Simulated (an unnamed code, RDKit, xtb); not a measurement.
# C6H4O2S: which of the isomers drawn lies lowest?

Which of a sample of isomers of C6H4O2S is the most stable in the gas at 298.15 K, and what are its properties? The sample is small against all isomers, and the most stable one of this formula need not be in it.

The funnel: GFN2-xTB relaxations, single points with a density functional, relaxations at B3LYP/def2-SVP, harmonic vibrations (at GFN2-xTB), and a last energy at a higher level. All values are calculated.

### 1 Possible bonding patterns

Isomers were taken from a list of plausible structures; this is a sample, not all of them. That gives 4 candidates.

```
label           SMILES     spin
 c197    O=Cc1ccsc1C=O  singlet
 c552  O=Cc1csc(C=O)c1  singlet
 c829    O=Cc1cscc1C=O  singlet
 c834  O=Cc1ccc(C=O)s1  singlet
```

Candidates are built by distance geometry, with a force field where one applies, in up to four conformers (letters a to d).

### 2 First filter: tight binding

All 11 starts are relaxed the same way. One of them, c834b (taken from a list of positional isomers, embedded by distance geometry and MMFF94), in full:

Contents of start.xyz:

```xyz
13
c834b
C     -2.626433    -1.465154     0.573056
C     -1.233736    -0.893870     0.454039
C     -1.474112    -0.459277    -1.116363
C     -0.585277     0.139288    -1.788036
C      0.598662     0.411973    -1.290090
C      1.844120     0.971393    -1.817444
O     -3.647532    -1.669708    -0.023740
O      2.766907     1.050765    -0.967369
S      0.260916    -0.198788     0.224512
H     -2.711212    -1.760344     1.685974
H     -2.491742    -0.679758    -1.565101
H     -0.778584     0.373074    -2.917405
H      1.988613     1.394470    -2.807382
```

Command:

```bash
xtb start.xyz --gfn 2 --opt
```

Output, cut to the lines that bear on the results:

```text
* xtb version 6.7.1
[...]
          :  # basis functions                  46          :
[...]
          :  # electrons                        46          :
[...]
          :  Hamiltonian                  GFN2-xTB          :
[...]
          :  net charge                          0          :
          :  unpaired electrons                  0          :
[...]
   *** convergence criteria satisfied after 13 iterations ***
[...]
   *** GEOMETRY OPTIMIZATION CONVERGED AFTER 16 ITERATIONS ***
[...]
   *** convergence criteria satisfied after 3 iterations ***
[...]
         ::                     SUMMARY                     ::
         :::::::::::::::::::::::::::::::::::::::::::::::::::::
         :: total energy             -26.201891883282 Eh    ::
         :: gradient norm              0.000875620204 Eh/a0 ::
         :: HOMO-LUMO gap              2.315518208024 eV    ::
         ::.................................................::
         :: SCC energy               -26.520957503795 Eh    ::
         :: -> isotropic ES            0.043220494174 Eh    ::
         :: -> anisotropic ES          0.002299084069 Eh    ::
         :: -> anisotropic XC          0.006531963499 Eh    ::
         :: -> dispersion             -0.011722984018 Eh    ::
         :: repulsion energy           0.319065620513 Eh    ::
         :: add. restraining           0.000000000000 Eh    ::
         :: total charge              -0.000000000000 e     ::
         :::::::::::::::::::::::::::::::::::::::::::::::::::::
[...]
        23        2.0000           -0.4220277             -11.4840 (HOMO)
        24                         -0.3369340              -9.1684 (LUMO)
[...]
     #   Z          covCN         q      C6AA      α(0)
     1   6          2.790     0.206    23.625     7.962
     2   6          2.992    -0.004    28.124     8.699
     3   6          3.092    -0.025    28.507     8.751
     4   6          3.093    -0.035    28.759     8.790
     5   6          2.991    -0.004    28.112     8.697
     6   6          2.792     0.206    23.628     7.962
     7   8          0.857    -0.319    20.124     6.014
     8   8          0.857    -0.320    20.144     6.018
     9  16          2.322     0.097   137.145    19.710
    10   1          0.922     0.028     2.612     2.527
    11   1          0.926     0.079     1.989     2.206
    12   1          0.926     0.062     2.170     2.303
    13   1          0.922     0.027     2.624     2.533
[...]
     #   Z sym  total        # sym  WBO       # sym  WBO       # sym  WBO
 ---------------------------------------------------------------------------
     1   6      3.935 --     7      1.854     2      1.095    10      0.931
     2   6      3.954 --     3      1.456     9      1.192     1      1.095
     3   6      3.987 --     2      1.456     4      1.378    11      0.960
     4   6      3.989 --     5      1.455     3      1.378    12      0.962
     5   6      3.955 --     4      1.455     9      1.185     6      1.102
     6   6      3.937 --     8      1.854     5      1.102    13      0.924
     7   8      2.085 --     1      1.854
     8   8      2.085 --     6      1.854
     9  16      2.725 --     2      1.192     5      1.185
    10   1      0.999 --     1      0.931
    11   1      0.993 --     3      0.960
    12   1      0.996 --     4      0.962
    13   1      0.999 --     6      0.924
[...]
molecular dipole:
                 x           y           z       tot (Debye)
 q only:       -0.066       0.152      -0.551
   full:       -0.084       0.236      -0.835       2.215
molecular quadrupole (traceless):
[...]
          | TOTAL ENERGY              -26.201891883282 Eh   |
          | GRADIENT NORM               0.000875620204 Eh/α |
          | HOMO-LUMO GAP               2.315518208024 eV   |
           -------------------------------------------------
[...]
```

### 3 The minima found

11 of the 11 relaxations converged. 11 distinct structures remain:

```
label  start     SMILES after     spin  energy (kcal/mol)
c834b  drawn  O=Cc1ccc(C=O)s1  singlet                0.0
c552b  drawn  O=Cc1csc(C=O)c1  singlet                0.1
c197b  drawn    O=Cc1ccsc1C=O  singlet                0.2
c552a  drawn  O=Cc1csc(C=O)c1  singlet                0.3
c197a  drawn    O=Cc1ccsc1C=O  singlet                0.4
c834a  drawn  O=Cc1ccc(C=O)s1  singlet                0.5
c829a  drawn    O=Cc1cscc1C=O  singlet                0.9
c829b  drawn    O=Cc1cscc1C=O  singlet                1.4
c197c  drawn    O=Cc1ccsc1C=O  singlet                1.4
c197d  drawn    O=Cc1ccsc1C=O  singlet                5.3
c829c  drawn    O=Cc1cscc1C=O  singlet                5.8
```

### 4 Screening with a density functional

A choice of the minima (the low ones first, few conformers of a pattern, up to a cap) and the lowest that fell apart get a single point at r2SCAN-D4/def2-SVP on the tight-binding geometry, and one at HF/STO-3G for comparison. The lowest singlets are also tried as triplets at the same geometry (label ending in t). Within 40 kcal/mol but not screened, among others: c197c, c197d, c829c. The first, c834b:

Contents of input.yaml:

```yaml
crystal:
  periodic: [false, false, false]
  atoms:
    - {symbol: C, position_ang: [-2.411014, -1.408453, 0.760053]}
    - {symbol: C, position_ang: [-1.479207, -0.767035, -0.152022]}
    - {symbol: C, position_ang: [-1.708792, -0.430227, -1.472712]}
    - {symbol: C, position_ang: [-0.606417, 0.175806, -2.071199]}
    - {symbol: C, position_ang: [0.467240, 0.302500, -1.210823]}
    - {symbol: C, position_ang: [1.765384, 0.881181, -1.498849]}
    - {symbol: O, position_ang: [-3.533402, -1.735242, 0.469838]}
    - {symbol: O, position_ang: [2.675792, 0.971010, -0.715771]}
    - {symbol: S, position_ang: [0.112672, -0.333324, 0.356519]}
    - {symbol: H, position_ang: [-1.996482, -1.577530, 1.772067]}
    - {symbol: H, position_ang: [-2.647252, -0.626381, -1.959621]}
    - {symbol: H, position_ang: [-0.580436, 0.513569, -3.092195]}
    - {symbol: H, position_ang: [1.852503, 1.248191, -2.540634]}
basis:
  gaussian: {orbitals: def2-SVP}
hamiltonian: {xc: {name: r2SCAN}, dispersion: d4}
scf: {lower_state_search: off}
output: {orbitals: {seedname: orbitals}}
```

Command:

```bash
dft run input.yaml --threads 2 --pin off --max-ram 5220MiB --events-out events.jsonl --progress --plain --runs-dir runs
```

Output, cut to the lines that bear on the results:

```text
Warning: RAYON_NUM_THREADS=2 ignored (pool sized by the plan → 2); use --threads N
Functional definition: r2SCAN
  name "r2SCAN"
[...]
1671 factors; their error is unknown
[...]
mean field -21198.21929985 eV, -779.0201906005 hartree, gradient 3.2e-6 eV, S^2 0.000000; 0 other end points of the search recorded, 0 dependent functions left out
reference -21198.21930849 eV, -779.0201909180 hartree; 36, 36 occupied and 114, 114 virtual orbitals, 1671 factors
Total energy: -21198.32601991 eV, -779.0241124903 hartree
Checks for a lower state left out: stability, starts, cluster_reference, orbital_swaps, neighbouring_geometries, increment
```

Wall time 4.5 s (2 threads of Arm Neoverse V2, shared host); peak memory 0.2 GiB.

Relative energies in kcal/mol, each column from its lowest structure that stays in one piece:

```
 label           SMILES     spin  GFN2-xTB  HF/STO-3G  r2SCAN-D4/def2-SVP
 c834a  O=Cc1ccc(C=O)s1  singlet       0.5        0.7                 0.0
 c552a  O=Cc1csc(C=O)c1  singlet       0.3        0.0                 0.3
 c834b  O=Cc1ccc(C=O)s1  singlet       0.0        1.2                 0.5
 c552b  O=Cc1csc(C=O)c1  singlet       0.1        0.2                 0.9
 c197b    O=Cc1ccsc1C=O  singlet       0.2        0.5                 1.9
 c197a    O=Cc1ccsc1C=O  singlet       0.4        1.4                 2.2
 c829a    O=Cc1cscc1C=O  singlet       0.9        0.3                 3.2
 c829b    O=Cc1cscc1C=O  singlet       1.4        1.6                 4.9
c834at  O=Cc1ccc(C=O)s1  triplet         –          –                60.3
c552at  O=Cc1csc(C=O)c1  triplet         –          –                69.4
```

### 5 Third filter: density-functional geometries

4 candidates are relaxed at B3LYP/def2-SVP (chosen among the lowest in one piece, one conformer a pattern). The first, c834a:

Contents of input.yaml:

```yaml
crystal:
  periodic: [false, false, false]
  atoms:
    - {symbol: C, position_ang: [-2.697920, 0.835954, -0.520957]}
    - {symbol: C, position_ang: [-1.301692, 0.729171, -0.144228]}
    - {symbol: C, position_ang: [-0.534083, -0.420183, -0.100210]}
    - {symbol: C, position_ang: [0.774601, -0.174984, 0.305336]}
    - {symbol: C, position_ang: [1.007617, 1.161764, 0.571301]}
    - {symbol: C, position_ang: [2.251999, 1.762268, 1.011779]}
    - {symbol: O, position_ang: [-3.335918, 1.856768, -0.549990]}
    - {symbol: O, position_ang: [2.421348, 2.934410, 1.229382]}
    - {symbol: S, position_ang: [-0.401018, 2.128604, 0.318727]}
    - {symbol: H, position_ang: [-3.148364, -0.139616, -0.791731]}
    - {symbol: H, position_ang: [-0.917951, -1.392284, -0.354125]}
    - {symbol: H, position_ang: [1.530711, -0.933468, 0.404694]}
    - {symbol: H, position_ang: [3.068866, 1.023540, 1.135137]}
basis:
  gaussian:
    orbitals: def2-SVP
hamiltonian:
  xc: {name: B3LYP}
scf:
  lower_state_search: "off"
relax:
  f_tol: 0.006
```

Command:

```bash
dft run input.yaml --threads 2 --pin off --max-ram 5220MiB --events-out events.jsonl --progress --plain --runs-dir runs
```

Output, cut to the lines that bear on the results:

```text
Warning: RAYON_NUM_THREADS=2 ignored (pool sized by the plan → 2); use --threads N
[...]
Functional definition: B3LYP
  name "B3LYP"
[...]
1681 factors; integrals over basis functions are off by at most 3.4e-4 eV
[...]
mean field -21204.87126818 eV, -779.2646459276 hartree, gradient 2.5e-6 eV, S^2 0.000000; 0 other end points of the search recorded, 0 dependent functions left out
[...]
reference -21204.87150445 eV, -779.2646546104 hartree; 36, 36 occupied and 114, 114 virtual orbitals, 1681 factors
relax step   1: F+E_penalty+E_count = -21204.87126818 eV  Δ(F+E_penalty+E_count) = +0.000e0 eV  max|allowed force component| = 6.037e-1 eV/Å  Δτ_max = 0.0000 Å  (17 SCF iters, accepted)
[...]
relax step   5: F+E_penalty+E_count = -21204.91662884 eV  Δ(F+E_penalty+E_count) = -1.272e-4 eV  max|allowed force component| = 9.944e-3 eV/Å  Δτ_max = 0.0022 Å  (16 SCF iters, accepted)
[...]
Atom 4 at     1.014345     1.160763     0.572676 Å, force     0.000387     0.003357     0.000237 eV/Å
Atom 5 at     2.273836     1.772346     1.018418 Å, force    -0.000138    -0.001583     0.000043 eV/Å
Atom 6 at    -3.349418     1.870965    -0.551024 Å, force     0.001612     0.000232     0.000639 eV/Å
Atom 7 at     2.426616     2.952103     1.237460 Å, force    -0.001698    -0.000353    -0.000672 eV/Å
Atom 8 at    -0.401466     2.131922     0.318610 Å, force     0.000227    -0.001205     0.000009 eV/Å
Atom 9 at    -3.188844    -0.142262    -0.805996 Å, force    -0.001004    -0.000094    -0.000061 eV/Å
Atom 10 at    -0.939140    -1.414485    -0.361441 Å, force     0.000264     0.000168     0.000066 eV/Å
Atom 11 at     1.558121    -0.947020     0.411648 Å, force    -0.000310    -0.000012    -0.000054 eV/Å
Atom 12 at     3.109321     1.036638     1.143767 Å, force     0.000852     0.000284     0.000397 eV/Å
Dipole moment:     0.209859    -0.977873    -0.086677 e Å
Checks for a lower state left out: stability, starts, cluster_reference, orbital_swaps, neighbouring_geometries, increment
```

It took 29 s on 2 threads of Arm Neoverse V2, shared host; peak memory 0.41 GiB.

Energy change by step (eV): 0.0000, -0.0406, -0.0434, -0.0452, -0.0454, -0.0454.

After the run. Bond lengths: C1–C2 1.469 Å, C2–C3 1.387 Å, C3–C4 1.413 Å, C4–C5 1.387 Å, C5–C6 1.469 Å, C1–O7 1.210 Å, C6–O8 1.210 Å, C2–S9 1.736 Å, C5–S9 1.736 Å, C1–H10 1.120 Å, C3–H11 1.092 Å, C4–H12 1.092 Å, C6–H13 1.120 Å. Some angles: C1–C2–C3 127.0°, C1–C2–S9 120.7°, C3–C2–S9 112.3°, C2–C1–O7 124.7°, C2–C3–C4 112.4°, C3–C4–C5 112.4°, C4–C5–C6 127.0°, C4–C5–S9 112.3°, C6–C5–S9 120.7°, C5–C6–O8 124.7°.

### 6 Ranking at B3LYP/def2-SVP

```
label     spin  r2SCAN-D4/def2-SVP (kcal/mol)  B3LYP/def2-SVP, relaxed (kcal/mol)  time
c552a  singlet                            0.3                                 0.0  33 s
c834a  singlet                            0.0                                 0.3  29 s
c197b  singlet                            1.9                                 1.7  29 s
c829a  singlet                            3.2                                 2.3  34 s
```

c552a: Bond lengths: C1–C2 1.476 Å, C2–C3 1.386 Å, C4–C5 1.466 Å, C2–C6 1.427 Å, C4–C6 1.377 Å, C1–O7 1.210 Å, C5–O8 1.210 Å, C3–S9 1.713 Å, C4–S9 1.751 Å, C1–H10 1.121 Å, C3–H11 1.091 Å, C5–H12 1.120 Å, C6–H13 1.091 Å. Some angles: C1–C2–C3 124.1°, C1–C2–C6 124.0°, C3–C2–C6 111.9°, C2–C1–O7 124.0°, C2–C3–S9 112.8°, C4–C5–O8 124.5°, C5–C4–C6 128.3°, C5–C4–S9 120.2°, C6–C4–S9 111.5°, C2–C6–C4 112.6°.

c834a: Bond lengths: C1–C2 1.469 Å, C2–C3 1.387 Å, C3–C4 1.413 Å, C4–C5 1.387 Å, C5–C6 1.469 Å, C1–O7 1.210 Å, C6–O8 1.210 Å, C2–S9 1.736 Å, C5–S9 1.736 Å, C1–H10 1.120 Å, C3–H11 1.092 Å, C4–H12 1.092 Å, C6–H13 1.120 Å. Some angles: C1–C2–C3 127.0°, C1–C2–S9 120.7°, C3–C2–S9 112.3°, C2–C1–O7 124.7°, C2–C3–C4 112.4°, C3–C4–C5 112.4°, C4–C5–C6 127.0°, C4–C5–S9 112.3°, C6–C5–S9 120.7°, C5–C6–O8 124.7°.

c197b: Bond lengths: C1–C2 1.480 Å, C2–C3 1.428 Å, C3–C4 1.374 Å, C2–C5 1.398 Å, C5–C6 1.475 Å, C1–O7 1.210 Å, C6–O8 1.213 Å, C4–S9 1.723 Å, C5–S9 1.733 Å, C1–H10 1.120 Å, C3–H11 1.092 Å, C4–H12 1.090 Å, C6–H13 1.111 Å. Some angles: C1–C2–C3 121.9°, C1–C2–C5 126.0°, C3–C2–C5 112.1°, C2–C1–O7 126.0°, C2–C3–C4 112.6°, C3–C4–S9 112.2°, C2–C5–C6 130.3°, C2–C5–S9 111.2°, C6–C5–S9 118.5°, C5–C6–O8 122.6°.

c829a: Bond lengths: C1–C2 1.490 Å, C2–C3 1.376 Å, C2–C5 1.448 Å, C4–C5 1.380 Å, C5–C6 1.477 Å, C1–O7 1.212 Å, C6–O8 1.211 Å, C3–S9 1.722 Å, C4–S9 1.721 Å, C1–H10 1.111 Å, C3–H11 1.090 Å, C4–H12 1.090 Å, C6–H13 1.121 Å. Some angles: C1–C2–C3 121.1°, C1–C2–C5 127.1°, C3–C2–C5 111.8°, C2–C1–O7 122.5°, C2–C3–S9 112.4°, C2–C5–C4 111.9°, C2–C5–C6 127.3°, C4–C5–C6 120.8°, C5–C4–S9 112.1°, C5–C6–O8 125.6°.

### 7 Are they minima? Harmonic frequencies

The lowest few in one piece go on as finalists. In this search the thermal terms come from GFN2-xTB at its own nearest minimum. The first, c552a:

Contents of start.xyz:

```xyz
13
c552a
C     -1.354396     0.295373    -1.880094
C     -0.650336     0.258181    -0.582934
C     -0.524280    -0.878408     0.199927
C      0.567984     1.091626     1.224684
C      1.302877     1.987524     2.123062
C     -0.017913     1.389636     0.014727
O     -1.462943     1.288704    -2.561984
O      1.792897     1.650973     3.177497
S      0.348006    -0.593707     1.646922
H     -1.794952    -0.683097    -2.203008
H     -0.913842    -1.872423    -0.023858
H      1.377441     3.039206     1.745683
H     -0.007699     2.377709    -0.448332
```

Command:

```bash
xtb start.xyz --gfn 2 --ohess tight
```

Output, cut to the lines that bear on the results:

```text
* xtb version 6.7.1
[...]
          :  # basis functions                  46          :
[...]
          :  # electrons                        46          :
[...]
          :  Hamiltonian                  GFN2-xTB          :
[...]
          :  net charge                          0          :
          :  unpaired electrons                  0          :
[...]
   *** convergence criteria satisfied after 12 iterations ***
[...]
   *** GEOMETRY OPTIMIZATION CONVERGED AFTER 8 ITERATIONS ***
[...]
   *** convergence criteria satisfied after 3 iterations ***
[...]
         ::                     SUMMARY                     ::
         :::::::::::::::::::::::::::::::::::::::::::::::::::::
         :: total energy             -26.201382584859 Eh    ::
         :: gradient norm              0.000125363421 Eh/a0 ::
         :: HOMO-LUMO gap              2.593448893757 eV    ::
         ::.................................................::
         :: SCC energy               -26.521240610901 Eh    ::
         :: -> isotropic ES            0.044031286270 Eh    ::
         :: -> anisotropic ES          0.002582721900 Eh    ::
         :: -> anisotropic XC          0.006350214656 Eh    ::
         :: -> dispersion             -0.011691693232 Eh    ::
         :: repulsion energy           0.319858026043 Eh    ::
         :: add. restraining           0.000000000000 Eh    ::
         :: total charge               0.000000000000 e     ::
         :::::::::::::::::::::::::::::::::::::::::::::::::::::
[...]
        23        2.0000           -0.4157751             -11.3138 (HOMO)
        24                         -0.3204678              -8.7204 (LUMO)
[...]
molecular dipole:
                 x           y           z       tot (Debye)
 q only:       -0.242      -0.857      -0.020
   full:       -0.350      -0.820      -0.235       2.343
molecular quadrupole (traceless):
[...]
          | TOTAL ENERGY              -26.201382584862 Eh   |
          | TOTAL ENTHALPY            -26.110048638741 Eh   |
          | TOTAL FREE ENERGY         -26.153363765435 Eh   |
          | GRADIENT NORM               0.000125571177 Eh/α |
[...]
```

### 8 Thermal terms of the finalists

As xtb prints them, at 298.15 K, with its own treatment of low modes:

```
label           SMILES     spin  lowest mode (cm⁻¹)  zero-point (kcal/mol)  G − E (kcal/mol)
c552a  O=Cc1csc(C=O)c1  singlet                  86                   51.4              30.1
c834a  O=Cc1ccc(C=O)s1  singlet                  86                   51.5              30.5
c197b    O=Cc1ccsc1C=O  singlet                  83                   51.6              30.3
c829a    O=Cc1cscc1C=O  singlet                  83                   51.6              30.3
```

### 9 Energies at the top level

Single points at CCSD(T)/def2-SVP + MP2/def2-TZVPP - MP2/def2-SVP on the refined geometries decide the order.

c552a, CCSD(T)/def2-SVP:

Contents of input.yaml:

```yaml
crystal:
  periodic: [false, false, false]
  atoms:
    - {symbol: C, position_ang: [-1.354396, 0.295373, -1.880094]}
    - {symbol: C, position_ang: [-0.650336, 0.258181, -0.582934]}
    - {symbol: C, position_ang: [-0.524280, -0.878408, 0.199927]}
    - {symbol: C, position_ang: [0.567984, 1.091626, 1.224684]}
    - {symbol: C, position_ang: [1.302877, 1.987524, 2.123062]}
    - {symbol: C, position_ang: [-0.017913, 1.389636, 0.014727]}
    - {symbol: O, position_ang: [-1.462943, 1.288704, -2.561984]}
    - {symbol: O, position_ang: [1.792897, 1.650973, 3.177497]}
    - {symbol: S, position_ang: [0.348006, -0.593707, 1.646922]}
    - {symbol: H, position_ang: [-1.794952, -0.683097, -2.203008]}
    - {symbol: H, position_ang: [-0.913842, -1.872423, -0.023858]}
    - {symbol: H, position_ang: [1.377441, 3.039206, 1.745683]}
    - {symbol: H, position_ang: [-0.007699, 2.377709, -0.448332]}
basis:
  gaussian:
    orbitals: def2-SVP
magnetization:
  spin_polarized: false
  initial_magnetization: 0
correlation:
  method: ccsd_t
  frozen_orbitals: {C: 1, O: 1, H: 0, S: 5}
```

Command:

```bash
dft run input.yaml --threads 2 --pin off --max-ram 5220MiB --events-out events.jsonl --progress --plain --runs-dir runs
```

Output, cut to the lines that bear on the results:

```text
Warning: RAYON_NUM_THREADS=2 ignored (pool sized by the plan → 2); use --threads N
Functional definition: HF
  name "HF"
[...]
1497 factors; integrals over basis functions are off by at most 1.4e-3 eV
[...]
mean field -21125.43157930 eV, -776.3452912074 hartree, gradient 4.2e-6 eV, S^2 0.000000; 0 other end points of the search recorded, 0 dependent functions left out; unrestricted orbitals would lower it
13 core orbitals not correlated: weight in the atoms' cores, before any rotation towards them, 1.000 or more for the frozen orbitals, at most 0.000 for the correlated occupied ones
reference -21125.43157930 eV, -776.3452912074 hartree; 23, 23 occupied and 114, 114 virtual orbitals, 1497 factors
second order -34.31556605 eV of doubles, -0.00000000 eV of singles
cycle   1  -33.99471627 eV  change    3.2e-1 eV  update   1.7e-1
[...]
cycle  12  -35.32566105 eV  change   -1.0e-5 eV  update   8.7e-6
perturbative correction -1.51255158 eV, -0.0555852454 hartree
Total energy: -21162.26979194 eV, -777.6990705520 hartree
```

Wall time 100 s (2 threads of Arm Neoverse V2, shared host); peak memory 1.4 GiB.

[end of part 1 of 2]
